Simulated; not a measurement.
# Sn3Se2S: one candidate of a structure search, part 2 of 3

Aim: relax a trial structure of Sn3Se2S and see where it ends.

DFT PBE, scalar-relativistic, plane waves, PAW.

### Step 3. Rough relaxation on the coarse mesh

Changes to input.yaml since step 2:

```diff
@@ -31 +31,6 @@
   eigenvalues: true
+relax:
+  adjacent_minimum: "off"
+  f_tol: 0.04
+  max_steps: 70
+  cell: { stress_tol: 0.4 }
```

Launch:

```sh
$ dft run input.yaml --threads 1 --pin off --max-ram 2560MiB --backend cpu --events-out ev --progress --plain --runs-dir out
```

The program printed:

```text
Warning: RAYON_NUM_THREADS=1 ignored (pool sized by the plan → 1); use --threads N
Engine: dft, aarch64-unknown-linux-gnu
Pseudopotentials: kind: paw
Pseudopotential: Sn, paw, valence charge 14, recommended cutoff 420 eV (normal), Sn.paw
Pseudopotential: Se, paw, valence charge 16, recommended cutoff 420 eV (normal), Se.paw
Pseudopotential: S, paw, valence charge 6, recommended cutoff 420 eV (normal), S.paw
Functional definition: PBE
  parameter kappa = 0.804
  parameter beta = 0.06672455060314922
  exchange = pbe_x(kappa = kappa, mu = beta*pi^2/3)
  correlation = pbe_c(beta = beta)
Crystal: 12 atoms, lattice volume = 328.671 Å³
Basis set: ecut = 420 eV, 6451 PW (Γ), exchange–correlation on 90×90×180 points (8 copies of the dense FFT grid, shifted against one another)
Bands: 96, of which v1, the nominal top of the filled ones, is band 80 counted from 1 (79 counted from 0)
Symmetry: 8 space group operations
Space group: Cmcm (ITA 63), of the structure as read, at distance tolerance 6.9e-5 Å
k-points: 14 of 32
Non-local potential: Sn, projectors of the file, l = 0: 2, l = 1: 2, l = 2: 2, l = 3: 2
Non-local potential: Se, projectors of the file, l = 0: 2, l = 1: 2, l = 2: 3, l = 3: 1
Non-local potential: S, projectors of the file, l = 0: 2, l = 1: 2, l = 2: 2
PAW form: soft (Blöchl's): semilocal exchange-correlation on the pseudo side does not see the compensation charge
PAW one-centre angular grid: Sn, 590 points (default); XC on 64 Gauss nodes
PAW one-centre angular grid: Se, 590 points (default); XC on 64 Gauss nodes
PAW one-centre angular grid: S, 110 points (default); XC on 64 Gauss nodes
Initial density: superposition of atomic densities (neutral atoms: chi_scale 0, normalization atom), corrected by the library's trained network
Initial wavefunctions: pseudopotential atomic-orbital guess
Functional: x = pbe(κ = 0.804, μ = 0.2195149727645171), c = pbe(β = 0.06672455060314922)
SCF iter   1: F=—  HF=-59830.575365 eV  |F-HF|=—  |Δ(HF+E_count)|=         —  Δρ=1.19e-3  dr2=5.03e-3  ethr=1.77e-3  ⟨swp⟩=6.6  Hψ=5105  notcnv=0
preconditioner: auto → Resta (q_TF=auto, 2.420 Å⁻¹)  ε∞=2.9  [insulator: Δε(μ)=0.431 eV  Ē_g=16.315 eV  σ=0.100 eV  W_gap=1.00  n_scr=84 (ndim 8)  ℏωp=22.4 eV  f_vac=0.000  D(μ)=0.01/eV (n_scr^D=0)  ε∞_Penn≈2.9]
SCF iter   2: F=—  HF=-59830.572624 eV  |F-HF|=—  |Δ(HF+E_count)|=   2.74e-3  Δρ=6.26e-4  dr2=1.05e-3  ethr=3.14e-6  ⟨swp⟩=2.1  Hψ=2677  notcnv=0  defer=2
SCF iter   3: F=—  HF=-59830.573238 eV  |F-HF|=—  |Δ(HF+E_count)|=   6.14e-4  Δρ=2.94e-4  dr2=2.02e-4  ethr=6.57e-7  ⟨swp⟩=2.0  Hψ=2056  notcnv=0  defer=2
SCF iter   4: F=—  HF=-59830.573482 eV  |F-HF|=—  |Δ(HF+E_count)|=   2.44e-4  Δρ=6.86e-5  dr2=1.58e-5  ethr=1.26e-7  ⟨swp⟩=2.4  Hψ=2023  notcnv=0  defer=2
SCF iter   5: F=—  HF=-59830.573433 eV  |F-HF|=—  |Δ(HF+E_count)|=   4.95e-5  Δρ=1.74e-5  dr2=8.40e-7  ethr=9.90e-9  ⟨swp⟩=2.0  Hψ=2336  notcnv=0  defer=2
SCF iter   6: F=—  HF=-59830.573432 eV  |F-HF|=—  |Δ(HF+E_count)|=   4.83e-7  Δρ=7.66e-6  dr2=1.61e-7  ethr=6.25e-11  ⟨swp⟩=9.7  Hψ=7039  notcnv=0
SCF iter   7: F=-59830.573432 eV  HF=-59830.573432 eV  |F-HF|=3.64e-9  |Δ(HF+E_count)|=   1.12e-7  Δρ=1.54e-6  dr2=1.19e-8  ethr=6.25e-11  ⟨swp⟩=5.1  Hψ=4602  notcnv=0
SCF 1 converged in 7 iterations: F = -59830.573432 eV  dr2 = 1.19e-8
relax step   1: F+E_penalty+E_count = -59830.57343247 eV  Δ(F+E_penalty+E_count) = +0.000e0 eV  max|allowed force component| = 7.085e-1 eV/Å  Δτ_max = 0.0000 Å  P = -1.850 GPa  Ω = 328.671 Å³  (7 SCF iters, dr2 threshold 1.00e-7 eV, accepted)
Crystal: 12 atoms, lattice volume = 318.494 Å³
Basis set: ecut = 420 eV, 6209 PW (Γ), exchange–correlation on 90×90×180 points (8 copies of the dense FFT grid, shifted against one another)
Initial density: handed on by an earlier stage of this run
Initial wavefunctions: those handed on with the density
iter 1 solved again at ethr=2.38e-4 eV; its pass at ethr=3.10e-3 eV (dr2=3.81e-1 eV) is discarded
SCF iter   1: F=—  HF=-59830.953387 eV  |F-HF|=—  |Δ(HF+E_count)|=         —  Δρ=9.90e-3  dr2=3.82e-1  ethr=2.38e-4  ⟨swp⟩=1.1  Hψ=7498  notcnv=0
preconditioner: auto → Resta (q_TF=auto, 2.433 Å⁻¹)  ε∞=2.9  [insulator: Δε(μ)=0.387 eV  Ē_g=16.600 eV  σ=0.100 eV  W_gap=0.99  n_scr=84 (ndim 8)  ℏωp=22.8 eV  f_vac=0.001  D(μ)=0.02/eV (n_scr^D=0)  ε∞_Penn≈2.9]
SCF iter   2: F=—  HF=-59830.854143 eV  |F-HF|=—  |Δ(HF+E_count)|=   9.92e-2  Δρ=4.34e-3  dr2=5.25e-2  ethr=2.38e-4  ⟨swp⟩=3.1  Hψ=2399  notcnv=0
SCF iter   3: F=—  HF=-59830.843181 eV  |F-HF|=—  |Δ(HF+E_count)|=   1.10e-2  Δρ=1.46e-3  dr2=6.79e-3  ethr=3.28e-5  ⟨swp⟩=2.4  Hψ=2145  notcnv=0
SCF iter   4: F=—  HF=-59830.842806 eV  |F-HF|=—  |Δ(HF+E_count)|=   3.75e-4  Δρ=2.24e-4  dr2=1.66e-4  ethr=4.24e-6  ⟨swp⟩=2.9  Hψ=2352  notcnv=0
SCF iter   5: F=—  HF=-59830.842724 eV  |F-HF|=—  |Δ(HF+E_count)|=   8.22e-5  Δρ=7.04e-5  dr2=1.61e-5  ethr=1.04e-7  ⟨swp⟩=2.0  Hψ=2464  notcnv=0
SCF iter   6: F=—  HF=-59830.842727 eV  |F-HF|=—  |Δ(HF+E_count)|=   3.49e-6  Δρ=2.62e-5  dr2=2.52e-6  ethr=1.01e-8  ⟨swp⟩=2.0  Hψ=2464  notcnv=0
SCF iter   7: F=-59830.842729 eV  HF=-59830.842729 eV  |F-HF|=1.01e-7  |Δ(HF+E_count)|=   2.21e-6  Δρ=6.96e-6  dr2=1.55e-7  ethr=7.50e-10  ⟨swp⟩=7.2  Hψ=6082  notcnv=0
SCF 2 converged in 7 iterations: F = -59830.842729 eV  dr2 = 1.55e-7
relax step   2: F+E_penalty+E_count = -59830.84272931 eV  Δ(F+E_penalty+E_count) = -2.693e-1 eV  max|allowed force component| = 3.066e-1 eV/Å  Δτ_max = 0.1938 Å  P = +1.177 GPa  Ω = 318.494 Å³  energy of the carried Pulay correction = +1.521e-3 eV  (7 SCF iters, dr2 threshold 1.20e-6 eV, accepted)
Crystal: 12 atoms, lattice volume = 323.012 Å³
Basis set: ecut = 420 eV, 6305 PW (Γ), exchange–correlation on 90×90×180 points (8 copies of the dense FFT grid, shifted against one another)
iter 1 solved again at ethr=3.41e-5 eV; its pass at ethr=3.10e-3 eV (dr2=5.45e-2 eV) is discarded
SCF iter   1: F=—  HF=-59830.902798 eV  |F-HF|=—  |Δ(HF+E_count)|=         —  Δρ=4.85e-3  dr2=5.37e-2  ethr=3.41e-5  ⟨swp⟩=2.0  Hψ=7118  notcnv=0
preconditioner: auto → Resta (q_TF=auto, 2.427 Å⁻¹)  ε∞=2.9  [insulator: Δε(μ)=0.333 eV  Ē_g=16.434 eV  σ=0.100 eV  W_gap=0.98  n_scr=84 (ndim 8)  ℏωp=22.6 eV  f_vac=0.000  D(μ)=0.04/eV (n_scr^D=0)  ε∞_Penn≈2.9]
SCF iter   2: F=—  HF=-59830.893013 eV  |F-HF|=—  |Δ(HF+E_count)|=   9.79e-3  Δρ=2.46e-3  dr2=1.28e-2  ethr=3.36e-5  ⟨swp⟩=2.1  Hψ=1603  notcnv=0
SCF iter   3: F=—  HF=-59830.892132 eV  |F-HF|=—  |Δ(HF+E_count)|=   8.80e-4  Δρ=4.28e-4  dr2=5.51e-4  ethr=8.00e-6  ⟨swp⟩=2.4  Hψ=1942  notcnv=0
SCF iter   4: F=—  HF=-59830.892178 eV  |F-HF|=—  |Δ(HF+E_count)|=   4.52e-5  Δρ=8.33e-5  dr2=2.44e-5  ethr=3.45e-7  ⟨swp⟩=2.0  Hψ=1923  notcnv=0
SCF iter   5: F=—  HF=-59830.892180 eV  |F-HF|=—  |Δ(HF+E_count)|=   2.42e-6  Δρ=2.48e-5  dr2=2.06e-6  ethr=1.53e-8  ⟨swp⟩=2.0  Hψ=2464  notcnv=0
SCF iter   6: F=-59830.892181 eV  HF=-59830.892181 eV  |F-HF|=7.71e-8  |Δ(HF+E_count)|=   1.36e-6  Δρ=7.83e-6  dr2=2.51e-7  ethr=7.50e-10  ⟨swp⟩=7.3  Hψ=6008  notcnv=0
SCF 3 converged in 6 iterations: F = -59830.892181 eV  dr2 = 2.51e-7
relax step   3: F+E_penalty+E_count = -59830.89218136 eV  Δ(F+E_penalty+E_count) = -4.945e-2 eV  max|allowed force component| = 7.505e-2 eV/Å  Δτ_max = 0.1386 Å  P = +0.035 GPa  Ω = 323.012 Å³  energy of the carried Pulay correction = +8.397e-4 eV  (6 SCF iters, dr2 threshold 1.20e-6 eV, accepted)
Crystal: 12 atoms, lattice volume = 324.380 Å³
Basis set: ecut = 420 eV, 6349 PW (Γ), exchange–correlation on 90×90×180 points (8 copies of the dense FFT grid, shifted against one another)
iter 1 solved again at ethr=3.39e-6 eV; its pass at ethr=3.10e-3 eV (dr2=5.43e-3 eV) is discarded
SCF iter   1: F=—  HF=-59830.898871 eV  |F-HF|=—  |Δ(HF+E_count)|=         —  Δρ=1.36e-3  dr2=5.28e-3  ethr=3.39e-6  ⟨swp⟩=2.2  Hψ=6065  notcnv=0
preconditioner: auto → Resta (q_TF=auto, 2.425 Å⁻¹)  ε∞=2.9  [insulator: Δε(μ)=0.335 eV  Ē_g=16.436 eV  σ=0.100 eV  W_gap=0.98  n_scr=84 (ndim 8)  ℏωp=22.6 eV  f_vac=0.001  D(μ)=0.04/eV (n_scr^D=0)  ε∞_Penn≈2.9]
SCF iter   2: F=—  HF=-59830.897424 eV  |F-HF|=—  |Δ(HF+E_count)|=   1.45e-3  Δρ=6.12e-4  dr2=9.26e-4  ethr=3.30e-6  ⟨swp⟩=2.5  Hψ=2008  notcnv=0
SCF iter   3: F=—  HF=-59830.897246 eV  |F-HF|=—  |Δ(HF+E_count)|=   1.78e-4  Δρ=1.39e-4  dr2=6.34e-5  ethr=5.79e-7  ⟨swp⟩=2.0  Hψ=2380  notcnv=0
SCF iter   4: F=—  HF=-59830.897192 eV  |F-HF|=—  |Δ(HF+E_count)|=   5.38e-5  Δρ=3.07e-5  dr2=3.24e-6  ethr=3.96e-8  ⟨swp⟩=2.9  Hψ=2361  notcnv=0
iter 5 did not close the SCF: its close was put off for the readings that it lacked (scf_convergence_deferred on its scf_iter line)
SCF iter   5: F=-59830.897192 eV  HF=-59830.897192 eV  |F-HF|=2.56e-8  |Δ(HF+E_count)|=   3.50e-7  Δρ=8.06e-6  dr2=2.86e-7  ethr=2.03e-9  ⟨swp⟩=2.0  Hψ=2184  notcnv=0
SCF iter   6: F=-59830.897192 eV  HF=-59830.897192 eV  |F-HF|=1.83e-9  |Δ(HF+E_count)|=   8.37e-8  Δρ=2.39e-6  dr2=2.51e-8  ethr=1.79e-10  ⟨swp⟩=3.7  Hψ=5676  notcnv=0
SCF 4 converged in 6 iterations: F = -59830.897192 eV  dr2 = 2.51e-8
relax step   4: F+E_penalty+E_count = -59830.89719237 eV  Δ(F+E_penalty+E_count) = -5.011e-3 eV  max|allowed force component| = 2.949e-2 eV/Å  Δτ_max = 0.0228 Å  P = -0.094 GPa  Ω = 324.380 Å³  energy of the carried Pulay correction = +6.353e-4 eV  (6 SCF iters, dr2 threshold 3.52e-7 eV, accepted)
Initial wavefunctions: pseudopotential atomic-orbital guess (no wavefunctions were taken with the density)
iter 1 solved again at ethr=3.19e-7 eV; its pass at ethr=3.10e-3 eV (dr2=5.11e-4 eV) is discarded
SCF iter   1: F=—  HF=-59830.895117 eV  |F-HF|=—  |Δ(HF+E_count)|=         —  Δρ=1.81e-4  dr2=2.43e-6  ethr=3.19e-7  ⟨swp⟩=3.1  Hψ=8054  notcnv=0
preconditioner: auto → Resta (q_TF=auto, 2.425 Å⁻¹)  ε∞=2.9  [insulator: Δε(μ)=0.329 eV  Ē_g=16.437 eV  σ=0.100 eV  W_gap=0.98  n_scr=84 (ndim 8)  ℏωp=22.6 eV  f_vac=0.001  D(μ)=0.05/eV (n_scr^D=0)  ε∞_Penn≈2.9]
SCF iter   2: F=—  HF=-59830.896251 eV  |F-HF|=—  |Δ(HF+E_count)|=   1.13e-3  Δρ=9.12e-5  dr2=6.23e-7  ethr=1.52e-9  ⟨swp⟩=2.1  Hψ=2466  notcnv=0
SCF iter   3: F=—  HF=-59830.896660 eV  |F-HF|=—  |Δ(HF+E_count)|=   4.09e-4  Δρ=2.82e-6  dr2=6.64e-9  ethr=4.80e-12  ⟨swp⟩=6.4  Hψ=6545  notcnv=0
iter 4 did not close the SCF: its close was put off for the readings that it lacked (scf_convergence_deferred on its scf_iter line)
SCF iter   4: F=-59830.896660 eV  HF=-59830.896660 eV  |F-HF|=1.05e-9  |Δ(HF+E_count)|=   3.00e-7  Δρ=5.02e-7  dr2=6.25e-10  ethr=4.15e-12  ⟨swp⟩=2.0  Hψ=2464  notcnv=0
iter 5 did not close the SCF: its close was put off for the readings that it lacked (scf_convergence_deferred on its scf_iter line)
SCF iter   5: F=-59830.896660 eV  HF=-59830.896660 eV  |F-HF|=1.31e-10  |Δ(HF+E_count)|=   1.09e-9  Δρ=1.59e-7  dr2=1.02e-10  ethr=1.00e-12  ⟨swp⟩=2.1  Hψ=1694  notcnv=0
SCF iter   6: F=-59830.896660 eV  HF=-59830.896660 eV  |F-HF|=1.46e-11  |Δ(HF+E_count)|=  1.46e-10  Δρ=4.95e-8  dr2=1.22e-11  ethr=1.00e-12  ⟨swp⟩=2.0  Hψ=3608  notcnv=0
SCF 5 converged in 6 iterations: F = -59830.896660 eV  dr2 = 1.22e-11
relax step   5: F+E_penalty+E_count = -59830.89666048 eV  Δ(F+E_penalty+E_count) = +5.319e-4 eV  max|allowed force component| = 2.949e-2 eV/Å  Δτ_max = 0.0000 Å  P = -0.094 GPa  Ω = 324.380 Å³  stress off target by 1.06e-1 GPa  SCF on the basis re-selected at this cell (its energy is not comparable with the rows above)  (6 SCF iters)
basis re-selected at this cell: Δ(F+E_penalty+E_count) = +5.319e-4 eV, ΔP = +0.000 GPa vs the last step (what re-selecting the basis moved, of the pressure what is left beyond the Pulay correction that the steps carried, after the strain that the cell walked since its last selection, with what the two solves' SCF thresholds leave and, on support functions, any second-order correction that the steps lacked; it is no measure of the basis error at this ecutwfc). This SCF's stress stands 1.06e-1 GPa from its target on what of the cell is left free (relax.cell.stress_tol is 4.00e-1 GPa) and its largest allowed force component is 2.95e-2 eV/Å (relax.f_tol is 4.00e-2 eV/Å): within both
SCF converged after 6 iterations
Free energy (F): -59830.896660 eV
Harris-Foulkes:  -59830.896660 eV  (|F-HF|=1.46e-11)
Internal energy: -59830.896426 eV  (E = F + TS)
E sigma→0 (E₀):  -59830.896543 eV
Entropy (-TS):   -0.000234 eV (-0.020 meV/atom)
Fermi energy:    8.517377 eV
--- Per-component energies (eV) ---
  E_band       = -2173.819937
  E_kinetic    = 1793.592122
  E_local      = -16347.021144  (includes V_loc(G=0)·N_el)
  E_nonlocal   = -2522.643157
  E_hartree    = 8641.010821
  E_xc         = -2908.659150
  E_vxc        = -1144.277402  (∫ρ·V_xc dr)
  E_paw        = -33645.057865  (= ΣΔE_a)
  E_vpaw       = -1235.489863  (= ΣTr[D̂ρ^β])
  E_aug_tail   = -0.002424  (compensation charges beyond the density's cutoff)
  E_ewald      = -14842.115628
  E_smearing   = -0.000234  (= −TS)
  E_closure    = 0.000000  (closes the sum)
  Σ components = -59830.896660   (vs F -59830.896660, Δ=0.00e0)
--- Forces (eV/Å), atoms counted from 1 ---
  atom   1  Sn     0.00000000    -0.00033968     0.00174709
  atom   2  Sn     0.00000000     0.01620392     0.00000000
  atom   3  Sn     0.00000000    -0.00033968    -0.00174709
  atom   4  Sn     0.00000000     0.00033968    -0.00174709
  atom   5  Sn     0.00000000     0.00033968     0.00174709
  atom   6  Sn     0.00000000    -0.01620392     0.00000000
  atom   7  Se    -0.00000000     0.00141154     0.00252234
  atom   8  Se    -0.00000000     0.00141154    -0.00252234
  atom   9  Se    -0.00000000    -0.00141154    -0.00252234
  atom  10  Se    -0.00000000    -0.00141154     0.00252234
  atom  11  S     -0.00000000    -0.02948855     0.00000000
  atom  12  S     -0.00000000     0.02948855     0.00000000
  max |Σ_I F_I| component: 1.78e-17 eV/Å
--- Stress (GPa, compression-positive) ---
       -0.105735       0.000000      -0.000000
        0.000000      -0.070294       0.000000
       -0.000000       0.000000      -0.104817
  P = ⅓ Tr σ = -0.0936 GPa (-0.936 kbar)
--- Band table (eV; the first three rows and the last of 14) ---
  k-point 0: bands = ["-39.0648", "-39.0648", "-39.0648", "-39.0647", "-39.0642", "-39.0642", "-39.0642", "-39.0642", "-39.0630", "-39.0630", "-39.0628", "-39.0628", "-39.0582", "-39.0582", "-39.0582", "-39.0582", "-39.0570", "-39.0570", "-39.0569", "-39.0569", "-13.1717", "-13.1702", "-13.1652", "-13.1642", "-13.1640", "-13.1639", "-13.1593", "-13.1588", "-13.1464", "-13.1387", "-13.1369", "-13.1349", "-13.1345", "-13.1333", "-13.1319", "-13.1317", "-13.1264", "-13.1231", "-13.1214", "-13.1188", "-13.1178", "-13.1169", "-13.1158", "-13.1144", "-13.1021", "-13.0992", "-13.0853", "-13.0853", "-13.0799", "-13.0772", "-5.3491", "-4.8707", "-4.8292", "-4.0987", "-4.0108", "-3.9299", "1.1066", "1.1261", "1.6807", "1.7466", "2.2169", "3.0503", "3.3675", "4.0683", "4.1537", "4.7934", "5.0755", "5.4005", "5.5408", "5.7019", "6.0903", "6.0997", "6.3427", "6.4016", "6.6423", "7.1803", "7.4363", "7.4646", "7.5441", "7.6129", "9.9906", "10.0262", "10.2060", "10.2840", "10.2942", "10.2953", "10.9094", "11.0536", "11.8763", "12.2229", "12.3227", "12.7395", "12.7632", "12.7654", "12.9933", "13.0598"]
  k-point 1: bands = ["-39.0648", "-39.0648", "-39.0648", "-39.0648", "-39.0642", "-39.0642", "-39.0642", "-39.0642", "-39.0630", "-39.0630", "-39.0628", "-39.0628", "-39.0582", "-39.0582", "-39.0582", "-39.0582", "-39.0570", "-39.0570", "-39.0569", "-39.0569", "-13.1707", "-13.1707", "-13.1650", "-13.1650", "-13.1641", "-13.1641", "-13.1587", "-13.1587", "-13.1435", "-13.1435", "-13.1368", "-13.1368", "-13.1343", "-13.1343", "-13.1288", "-13.1288", "-13.1260", "-13.1260", "-13.1200", "-13.1200", "-13.1172", "-13.1172", "-13.1152", "-13.1152", "-13.1006", "-13.1006", "-13.0853", "-13.0853", "-13.0785", "-13.0785", "-5.2146", "-5.2146", "-4.3930", "-4.3930", "-3.9381", "-3.9381", "1.1017", "1.1017", "1.7302", "1.7302", "2.5854", "2.5854", "3.5548", "3.5548", "4.8636", "4.8636", "5.2513", "5.2513", "5.2815", "5.2815", "6.1546", "6.1546", "6.5367", "6.5367", "6.7242", "6.7242", "7.3659", "7.3659", "8.0070", "8.0070", "9.1988", "9.1988", "9.9700", "9.9700", "11.4807", "11.4807", "11.5840", "11.5840", "11.7226", "11.7226", "12.5144", "12.5144", "12.5621", "12.5621", "12.7305", "12.7305"]
  k-point 2: bands = ["-39.0648", "-39.0648", "-39.0648", "-39.0647", "-39.0642", "-39.0642", "-39.0642", "-39.0642", "-39.0630", "-39.0630", "-39.0628", "-39.0628", "-39.0582", "-39.0582", "-39.0582", "-39.0582", "-39.0570", "-39.0570", "-39.0569", "-39.0569", "-13.1729", "-13.1716", "-13.1666", "-13.1648", "-13.1648", "-13.1644", "-13.1578", "-13.1566", "-13.1427", "-13.1402", "-13.1400", "-13.1351", "-13.1319", "-13.1302", "-13.1282", "-13.1266", "-13.1256", "-13.1239", "-13.1230", "-13.1201", "-13.1195", "-13.1183", "-13.1174", "-13.1133", "-13.0983", "-13.0968", "-13.0868", "-13.0862", "-13.0793", "-13.0778", "-5.0354", "-4.6200", "-4.5735", "-4.0484", "-3.9795", "-3.9585", "1.2544", "1.3211", "1.3894", "1.6811", "1.7049", "1.9323", "3.8118", "3.9669", "4.0382", "4.5279", "4.6836", "5.0777", "5.1628", "5.2782", "5.8448", "6.0864", "6.2215", "6.3320", "6.3875", "6.5795", "7.1630", "7.2004", "7.3050", "7.5120", "9.9167", "10.1475", "10.1992", "10.8153", "10.9776", "11.0609", "11.4798", "11.7315", "11.7401", "11.7781", "12.0704", "12.1456", "12.3402", "12.4592", "12.6513", "13.0455"]
  k-point 13: bands = ["-39.0648", "-39.0648", "-39.0648", "-39.0648", "-39.0642", "-39.0642", "-39.0642", "-39.0642", "-39.0629", "-39.0629", "-39.0628", "-39.0628", "-39.0582", "-39.0582", "-39.0582", "-39.0582", "-39.0571", "-39.0571", "-39.0569", "-39.0569", "-13.1717", "-13.1717", "-13.1644", "-13.1644", "-13.1634", "-13.1634", "-13.1584", "-13.1584", "-13.1443", "-13.1443", "-13.1361", "-13.1361", "-13.1308", "-13.1308", "-13.1290", "-13.1290", "-13.1261", "-13.1261", "-13.1241", "-13.1241", "-13.1176", "-13.1176", "-13.1165", "-13.1165", "-13.0945", "-13.0945", "-13.0838", "-13.0838", "-13.0814", "-13.0814", "-5.0191", "-5.0191", "-4.3794", "-4.3794", "-4.1736", "-4.1736", "0.6411", "0.6411", "1.0646", "1.0646", "2.4755", "2.4755", "4.9915", "4.9915", "5.3147", "5.3147", "5.7357", "5.7357", "6.2769", "6.2769", "6.4083", "6.4083", "6.6592", "6.6592", "7.0369", "7.0369", "7.3904", "7.3904", "7.5399", "7.5399", "8.9043", "8.9043", "9.7040", "9.7040", "10.3942", "10.3942", "10.4536", "10.4536", "10.9151", "10.9151", "11.6815", "11.6815", "12.3468", "12.3468", "12.9031", "12.9031"]
--- Relaxed structure (4 steps of the walk, 4 accepted, 1 SCFs on fresh bases) ---
  F+E_penalty+E_count = -59830.89666048 eV   max|allowed force component| = 2.949e-2 eV/Å   (the final SCF, on the basis selected at the relaxed cell)
  cell:  # Å, volume = 324.3804 Å³
    - [2.1144743434705693, -6.016106010622977, -6.405031383898296e-34]
    - [2.1144743434705693, 6.016106010622977, -1.3022627240171206e-33]
    - [-2.4830577003832114e-34, -7.2234405829329786e-34, 12.74989782562634]
  atoms:
    - { symbol: Sn, position: [0.36631063682159065, 0.6336893631784093, 0.40895253936643255] }
    - { symbol: Sn, position: [0.3734221808384822, 0.6265778191615178, 0.7499999999999999] }
    - { symbol: Sn, position: [0.36631063682159065, 0.6336893631784093, 0.09104746063356736] }
    - { symbol: Sn, position: [0.6336893631784093, 0.36631063682159065, 0.5910474606335673] }
    - { symbol: Sn, position: [0.6336893631784093, 0.36631063682159065, 0.9089525393664326] }
    - { symbol: Sn, position: [0.6265778191615178, 0.3734221808384822, 0.24999999999999997] }
    - { symbol: Se, position: [0.13887621501971903, 0.861123784980281, 0.41941912453353547] }
    - { symbol: Se, position: [0.13887621501971903, 0.861123784980281, 0.08058087546646446] }
    - { symbol: Se, position: [0.861123784980281, 0.13887621501971903, 0.5805808754664643] }
    - { symbol: Se, position: [0.861123784980281, 0.13887621501971903, 0.9194191245335355] }
    - { symbol: S, position: [0.15718259432297615, 0.8428174056770239, 0.7499999999999999] }
    - { symbol: S, position: [0.8428174056770239, 0.15718259432297615, 0.24999999999999997] }
```

It took 2.2 min on 1 thread of Arm Neoverse V2, shared host; peak memory 0.78 GiB.

Relaxation path:

```
step  E - E(step 1) (eV/cell)  largest force component (eV/Å)  pressure (GPa)  volume (Å³)
   1                   0.0000                          0.7085           -1.85       328.67
   2                  -0.2693                          0.3066            1.18       318.49
   3                  -0.3187                          0.0751            0.03       323.01
   4                  -0.3238                          0.0295           -0.09       324.38
   5                  -0.3232                          0.0295           -0.09       324.38
```

Step 1 is the start. Step 5 repeats the geometry before it on a plane-wave basis chosen anew for that cell, so its energy need not be comparable with the rows above.

Lengths and angles in the start's conventional setting:

|  | before | after | change |
| --- | --- | --- | --- |
| a (Å) | 4.284 | 4.229 | -1.3 % |
| b (Å) | 11.856 | 12.032 | +1.5 % |
| c (Å) | 12.942 | 12.750 | -1.5 % |
| volume (Å³/atom) | 27.39 | 27.03 | -1.3 % |
| shortest distance (Å) | 2.715 | 2.602 | -4.2 % |
| space group (0.01 Å) | Cmcm | Cmcm | same |

Forces and stress were held to the start's 8 operations: a distortion of lower symmetry was not tested.

(Continued in part 3 of 3.)
